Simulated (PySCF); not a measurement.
# C₄H₇N₃: excited-state relaxation

What do calculations give for the excited-state relaxation of C₄H₇N₃ (`CNc1cn[nH]c1`)?

Programs: PySCF 2.14.0, with routines of our own; each step states its level. All values are computed. Atoms count from 0.

## 1. The system as given

14 atoms, charge 0, multiplicity 1; geometry from: GFN2-xTB.

## 2. Relaxing the molecule at LC-wPBE/6-31G*

What the job is given:

```
{"job": {"xc": "LC-wPBE", "basis": "6-31G*", "grid": 1, "kind": "geom"}, "charge": 0, "multiplicity": 1}
C     -2.045252    -0.421238    -0.354982
N     -1.125818     0.681036    -0.194892
C      0.207447     0.384524     0.043240
C      1.185125     1.269222     0.546882
N      2.373467     0.698816     0.579527
N      2.198320    -0.529124     0.114370
C      0.906453    -0.776428    -0.224322
H     -2.095285    -1.078704     0.524299
H     -3.039209    -0.023985    -0.553111
H     -1.732432    -1.016323    -1.212868
H     -1.471188     1.409952     0.415411
H      1.055659     2.281068     0.875120
H      2.981946    -1.156034     0.036517
H      0.600090    -1.723254    -0.617357
```

The run is started by

```bash
$ OMP_NUM_THREADS=1 python excited_run.py task.json out
```

One launch serves the whole session: the jobs run in the order shown.

The log of the run:

```text
step   0  E = -320.63708149  max force = 0.011858
step   1  E = -320.63789234  max force = 0.002586
step   2  E = -320.63794173  max force = 0.002414
step   3  E = -320.63798178  max force = 0.001887
step   4  E = -320.63798403  max force = 0.001316
step   5  E = -320.63799579  max force = 0.000538
step   6  E = -320.63800223  max force = 0.000830
step   7  E = -320.63800400  max force = 0.000265
optimisation converged
```

It took 1.8 min on 1 thread of Intel Xeon Platinum 8259CL at 2.50GHz, shared host; peak memory 0.51 GiB.

Step by step:

```
step  energy from step 0 (eV)  largest force component (eV/Å)
   0                   0.0000                          0.6098
   1                  -0.0221                          0.1330
   2                  -0.0234                          0.1241
   3                  -0.0245                          0.0970
   4                  -0.0246                          0.0677
   5                  -0.0249                          0.0277
   6                  -0.0251                          0.0427
   7                  -0.0251                          0.0136
```

Distances of close pairs at the start and the end, largest changes first:

```
  bond  before (Å)  after (Å)  change (Å)
C3–H11       1.072      1.083      +0.011
C6–H13       1.070      1.080      +0.010
 N1–C2       1.386      1.394      +0.007
 C0–H9       1.090      1.095      +0.005
 C2–C6       1.381      1.376      -0.005
 C0–H8       1.089      1.092      +0.003
 C0–H7       1.099      1.102      +0.003
 C2–C3       1.411      1.414      +0.003
```

The end geometry stands in the next job.

```
                         at the end point                value
  point group (found at 0.08 Å tolerance)                   C1
rotational constants (GHz, main isotopes)  7.690, 1.970, 1.589
                        dipole moment (D)                 2.69
```

## 3. Excited-state relaxation: TDA LC-wPBE/6-31G*

What the job is given:

```
{"job": {"kind": "xopt", "state": "S1", "method": "TDA", "freq": false, "xc": "LC-wPBE", "basis": "6-31G*", "grid": 1}, "charge": 0, "multiplicity": 1}
C     -1.989117    -0.477053    -0.483408
N     -1.134654     0.668399    -0.287264
C      0.198038     0.411498     0.030546
C      1.169703     1.348366     0.452043
N      2.349424     0.782467     0.633762
N      2.163149    -0.493330     0.330656
C      0.884382    -0.779966    -0.032301
H     -1.991961    -1.175381     0.368774
H     -3.012101    -0.139381    -0.662206
H     -1.665048    -1.028873    -1.372046
H     -1.543863     1.376914     0.304234
H      1.042772     2.409651     0.623583
H      2.940445    -1.130073     0.390861
H      0.577002    -1.778456    -0.305237
```

With the program's defaults for keys left out, this is: TDA LC-wPBE/6-31G* excited-state geometry optimisation, gas phase.

The log of the run:

```text
final grid: 53384 points
cycle   1  E = -320.5925691258  dE =  1.733e+00  |g| = 3.919e-01  |ddm| = 3.825e+00
cycle   2  E = -320.6182506961  dE = -2.568e-02  |g| = 3.106e-01  |ddm| = 7.372e-01
cycle   3  E = -320.6365995791  dE = -1.835e-02  |g| = 7.284e-02  |ddm| = 2.904e-01
cycle   4  E = -320.6379190463  dE = -1.319e-03  |g| = 1.502e-02  |ddm| = 9.204e-02
cycle   5  E = -320.6379879580  dE = -6.891e-05  |g| = 5.716e-03  |ddm| = 2.878e-02
cycle   6  E = -320.6380004625  dE = -1.250e-05  |g| = 2.290e-03  |ddm| = 9.306e-03
cycle   7  E = -320.6380033782  dE = -2.916e-06  |g| = 9.239e-04  |ddm| = 5.247e-03
cycle   8  E = -320.6380039193  dE = -5.411e-07  |g| = 3.720e-04  |ddm| = 2.111e-03
cycle   9  E = -320.6380039916  dE = -7.226e-08  |g| = 1.444e-04  |ddm| = 8.706e-04
cycle  10  E = -320.6380039992  dE = -7.615e-09  |g| = 3.547e-05  |ddm| = 2.438e-04
cycle  11  E = -320.6380040001  dE = -9.219e-10  |g| = 1.654e-05  |ddm| = 1.197e-04
converged SCF energy = -320.6380040001

vertical S1 at the ground-state geometry: 6.5954 eV
step    E(state)/Eh    max force   excitation/eV  root
  0    -320.39516097   0.069639     6.5349      1
  1    -320.41032729   0.023881     5.7157      1
  2    -320.41374426   0.010349     5.6785      1
  3    -320.41424445   0.006073     5.6252      1
  4    -320.41474190   0.004675     5.4900      1
  5    -320.41491520   0.008729     5.4343      1
  6    -320.41527395   0.010148     5.3468      1
  7    -320.40970608   0.033809     4.5933      1
  8    -320.41600251   0.013854     5.0504      1
  9    -320.41682853   0.010654     5.2417      1
 10    -320.41795496   0.006729     5.2023      1
 11    -320.41709104   0.016933     4.7778      1
 12    -320.41897479   0.010195     5.0575      1
 13    -320.41960393   0.004905     5.0105      1
 14    -320.42111899   0.010103     4.6809      1
 15    -320.42166213   0.028210     4.0772      1
 16    -320.42436973   0.012394     4.2967      1
 17    -320.42577717   0.009098     4.2764      1
 18    -320.42642945   0.008356     4.2771      1
 19    -320.42691685   0.008119     4.2979      1
 20    -320.42725849   0.005734     4.2364      1
 21    -320.42752782   0.003930     4.2174      1
 22    -320.42775956   0.004385     4.1805      1
 23    -320.42817348   0.008762     4.0257      1
 24    -320.42683150   0.012626     3.5038      1
 25    -320.42848577   0.011066     3.8083      1
 26    -320.42873371   0.009632     3.9252      1
 27    -320.42917690   0.002870     3.7815      1
 28    -320.42930884   0.001736     3.7976      1
 29    -320.42937227   0.001435     3.7700      1
 30    -320.42943959   0.001806     3.7856      1
 31    -320.42948659   0.002377     3.7391      1
 32    -320.42957687   0.003219     3.7366      1
 33    -320.42969883   0.002593     3.7324      1
 34    -320.42975361   0.001787     3.7484      1
 35    -320.42976781   0.002152     3.7456      1
 36    -320.42979928   0.000561     3.7524      1
 37    -320.42980634   0.000277     3.7523      1
optimisation converged
vertical emission 3.7523 eV, adiabatic 5.6653 eV, Stokes shift 2.8431 eV, reorganisation 0.9301 (excited) and 1.9131 eV (ground)
```

Wall time 14 min (1 thread of Intel Xeon Platinum 8259CL at 2.50GHz, shared host); peak memory 0.68 GiB.

In short:

```
                 quantity    value
  vertical absorption, S1  6.60 eV
     adiabatic energy, S1  5.67 eV
    vertical emission, S1  3.75 eV
         Stokes shift, S1  2.84 eV
geometry moved (RMSD), S1  1.016 Å
```

Bonds of the start that changed most:

```
  bond  start (Å)  end (Å)
 C6–C2      1.376    1.482
 C2–C3      1.414    1.462
 N5–C6      1.360    1.405
 C3–N4      1.321    1.298
C6–H13      1.080    1.096
 N1–C2      1.394    1.379
```

## 4. Excited-state relaxation: UKS LC-wPBE/6-31G*

The job, as its differences from that of step 3:

```diff
@@ -1,2 +1,2 @@
-{"job": {"kind": "xopt", "state": "S1", "method": "TDA", "freq": false, "xc": "LC-wPBE", "basis": "6-31G*", "grid": 1}, "charge": 0, "multiplicity": 1}
+{"job": {"kind": "xopt", "state": "T1", "method": "UKS", "freq": false, "xc": "LC-wPBE", "basis": "6-31G*", "grid": 1}, "charge": 0, "multiplicity": 1}
 C     -1.989117    -0.477053    -0.483408
```

Method: UKS LC-wPBE/6-31G* excited-state geometry optimisation, gas phase.

The log of the run:

```text
final grid: 53384 points
cycle   1  E = -320.5925691258  dE =  1.733e+00  |g| = 3.919e-01  |ddm| = 3.825e+00
cycle   2  E = -320.6182506961  dE = -2.568e-02  |g| = 3.106e-01  |ddm| = 7.372e-01
cycle   3  E = -320.6365995791  dE = -1.835e-02  |g| = 7.284e-02  |ddm| = 2.904e-01
cycle   4  E = -320.6379190463  dE = -1.319e-03  |g| = 1.502e-02  |ddm| = 9.204e-02
cycle   5  E = -320.6379879580  dE = -6.891e-05  |g| = 5.716e-03  |ddm| = 2.878e-02
cycle   6  E = -320.6380004625  dE = -1.250e-05  |g| = 2.290e-03  |ddm| = 9.306e-03
cycle   7  E = -320.6380033782  dE = -2.916e-06  |g| = 9.239e-04  |ddm| = 5.247e-03
cycle   8  E = -320.6380039193  dE = -5.411e-07  |g| = 3.720e-04  |ddm| = 2.111e-03
cycle   9  E = -320.6380039916  dE = -7.226e-08  |g| = 1.444e-04  |ddm| = 8.706e-04
cycle  10  E = -320.6380039992  dE = -7.615e-09  |g| = 3.547e-05  |ddm| = 2.438e-04
cycle  11  E = -320.6380040001  dE = -9.219e-10  |g| = 1.654e-05  |ddm| = 1.197e-04
converged SCF energy = -320.6380040001

vertical T1 at the ground-state geometry: 4.3479 eV
step    E(state)/Eh    max force   <S^2>
  0    -320.47717786   0.121696    2.0423
  1    -320.50098125   0.021302    2.0460
  2    -320.50396503   0.006215    2.0468
  3    -320.50426680   0.007120    2.0470
  4    -320.50470841   0.003426    2.0460
  5    -320.50483717   0.001671    2.0455
  6    -320.50492819   0.002456    2.0448
  7    -320.50524582   0.003010    2.0443
  8    -320.50582220   0.004632    2.0448
  9    -320.50997075   0.032177    2.0516
 10    -320.51111239   0.014995    2.0515
 11    -320.51334471   0.010537    2.0539
 12    -320.51173328   0.013670    2.0508
 13    -320.51407923   0.006326    2.0524
 14    -320.51466405   0.005721    2.0528
 15    -320.51517205   0.002956    2.0525
 16    -320.51541808   0.002069    2.0528
 17    -320.51547799   0.001388    2.0531
 18    -320.51548849   0.000491    2.0532
 19    -320.51547974   0.000986    2.0534
 20    -320.51547873   0.001340    2.0534
 21    -320.51548723   0.000733    2.0534
 22    -320.51549380   0.000526    2.0534
 23    -320.51549692   0.000474    2.0533
 24    -320.51549872   0.000472    2.0533
optimisation converged
vertical emission 1.8318 eV, adiabatic 3.3335 eV, Stokes shift 2.5161 eV, reorganisation 1.0144 (excited) and 1.5018 eV (ground)
```

Wall time 9.5 min (1 thread of Intel Xeon Platinum 8259CL at 2.50GHz, shared host); peak memory 0.62 GiB.

From this job:

```
                                     quantity    value
vertical gap at the ground-state geometry, T1  4.35 eV
                         adiabatic energy, T1  3.33 eV
     vertical gap at the relaxed geometry, T1  1.83 eV
               difference of the two gaps, T1  2.52 eV
                    geometry moved (RMSD), T1  0.379 Å
```

Bonds of the start that changed most:

```
 bond  start (Å)  end (Å)
C6–C2      1.376    1.501
N4–N5      1.325    1.425
N1–C2      1.394    1.354
N5–C6      1.360    1.397
C2–C3      1.414    1.382
C3–N4      1.321    1.339
```

## 5. Results

| quantity | value |
| --- | --- |
| point group | C1 |
| rotational constants (main isotopes) | 7.69, 1.97, 1.59 GHz |
| vertical absorption, S1 (step 3, TDA LC-wPBE/6-31G*) | 6.60 eV |
| adiabatic energy, S1 (step 3, TDA LC-wPBE/6-31G*) | 5.67 eV |
| vertical emission, S1 (step 3, TDA LC-wPBE/6-31G*) | 3.75 eV |
| Stokes shift, S1 (step 3, TDA LC-wPBE/6-31G*) | 2.84 eV |
| vertical gap at the ground-state geometry, T1 (step 4, UKS LC-wPBE/6-31G*) | 4.35 eV |
| adiabatic energy, T1 (step 4, UKS LC-wPBE/6-31G*) | 3.33 eV |
| vertical gap at the relaxed geometry, T1 (step 4, UKS LC-wPBE/6-31G*) | 1.83 eV |
| difference of the two gaps, T1 (step 4, UKS LC-wPBE/6-31G*) | 2.52 eV |

Over 7 steps the energy fell by 0.025 eV; of the close pairs, C3–H11 changed most, 1.072 to 1.083 Å. In steps 3, 4 the harmonic model is doubtful. Where no frequencies were run, the relaxed excited state may be a saddle. In step 3 (excited-state relaxation), among the bonds C6–C2 changes most, from 1.376 to 1.482 Å. The atoms move far more than that, so angles or torsions carry the main change. In step 4 (excited-state relaxation), among the bonds C6–C2 changes most, from 1.376 to 1.501 Å. The atoms move far more than that, so angles or torsions carry the main change. ΔSCF (UKS) and response values aren't on one footing and may follow different states, so their differences aren't method errors alone, and singlets and triplets from the two don't rank.
